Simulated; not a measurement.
Debugging a ladder of basis sets of BrClSn, SMILES [Cl][Sn][Br] (the Python package of the program (0.2.0)).

`basis_brclsn.py`:
```python
"""Basis-set convergence for BrClSn."""

import dft as az
from ase import Atoms

params = {
    "xc": "hf",
}

atoms = Atoms(["Cl", "Sn", "Br"], positions=[
    [0.5411, 1.8383, 0.4872],
    [-0.83, 0.1539, -0.4346],
    [0.278, -2.057, -0.0658],
])
system = az.Crystal.molecule_from_ase(atoms)

setup = system.calculation().functional(params["xc"])

energies = {}
for basis in ["def2-SVP", "def2-SVPD", "def2-TZVP", "def2-TZVPP"]:
    summary = setup.basis(gaussian=basis).run(threads=1, pin="off").report
    size = summary["n_frozen"] + summary["n_occupied"][0] + summary["n_virtual"][0]
    energies[basis] = (summary["reference_energy_ev"] / 27.211386246, summary["energy"] / 27.211386246)
    print(f"{basis:14s} {size:4d} orbitals  reference {energies[basis][0]:14.6f} Ha  total {energies[basis][1]:14.6f} Ha")

last = energies["def2-TZVPP"][1]
for basis, (_, total) in energies.items():
    print(f"{basis:14s} lies {27.211386 * (total - last):9.4f} eV above def2-TZVPP")
```

Running `python basis_brclsn.py` prints:
```text
Traceback (most recent call last):
  File "basis_brclsn.py", line 23, in <module>
    energies[basis] = (summary["reference_energy_ev"] / 27.211386246, summary["energy"] / 27.211386246)
                                                                      ~~~~~~~^^^^^^^^^^
KeyError: 'energy'
```

What is wrong, and how is it mended?

The fault: the report has no such key (the free energy stands under free_energy_ev). The change:

```diff
--- before
+++ after
@@ -22,3 +22,3 @@
     size = summary["n_frozen"] + summary["n_occupied"][0] + summary["n_virtual"][0]
-    energies[basis] = (summary["reference_energy_ev"] / 27.211386246, summary["energy"] / 27.211386246)
+    energies[basis] = (summary["reference_energy_ev"] / 27.211386246, summary["free_energy_ev"] / 27.211386246)
     print(f"{basis:14s} {size:4d} orbitals  reference {energies[basis][0]:14.6f} Ha  total {energies[basis][1]:14.6f} Ha")
```

After the fix:

```console
$ python basis_brclsn.py
def2-SVP         76 orbitals  reference   -3244.917329 Ha  total   -3244.917329 Ha
def2-SVPD       100 orbitals  reference   -3244.930925 Ha  total   -3244.930925 Ha
def2-TZVP       135 orbitals  reference   -3245.401774 Ha  total   -3245.401774 Ha
def2-TZVPP      140 orbitals  reference   -3245.401812 Ha  total   -3245.401812 Ha
def2-SVP       lies   13.1834 eV above def2-TZVPP
def2-SVPD      lies   12.8135 eV above def2-TZVPP
def2-TZVP      lies    0.0010 eV above def2-TZVPP
def2-TZVPP     lies    0.0000 eV above def2-TZVPP
```

Caveats:
- The drop along the ladder measures the basis error, and is no property of the molecule.
- The geometry is a force-field or estimated start, not a minimum of this method, and the last set is no limit. Much of the fall in a total is atomic energy, which cancels in bond and reaction energies.
- def2 sets replace the cores of elements past krypton by effective core potentials.
- Timing: 9.8 s on 1 thread of Arm Neoverse V1, on a shared host, peak memory 0.41 GiB.
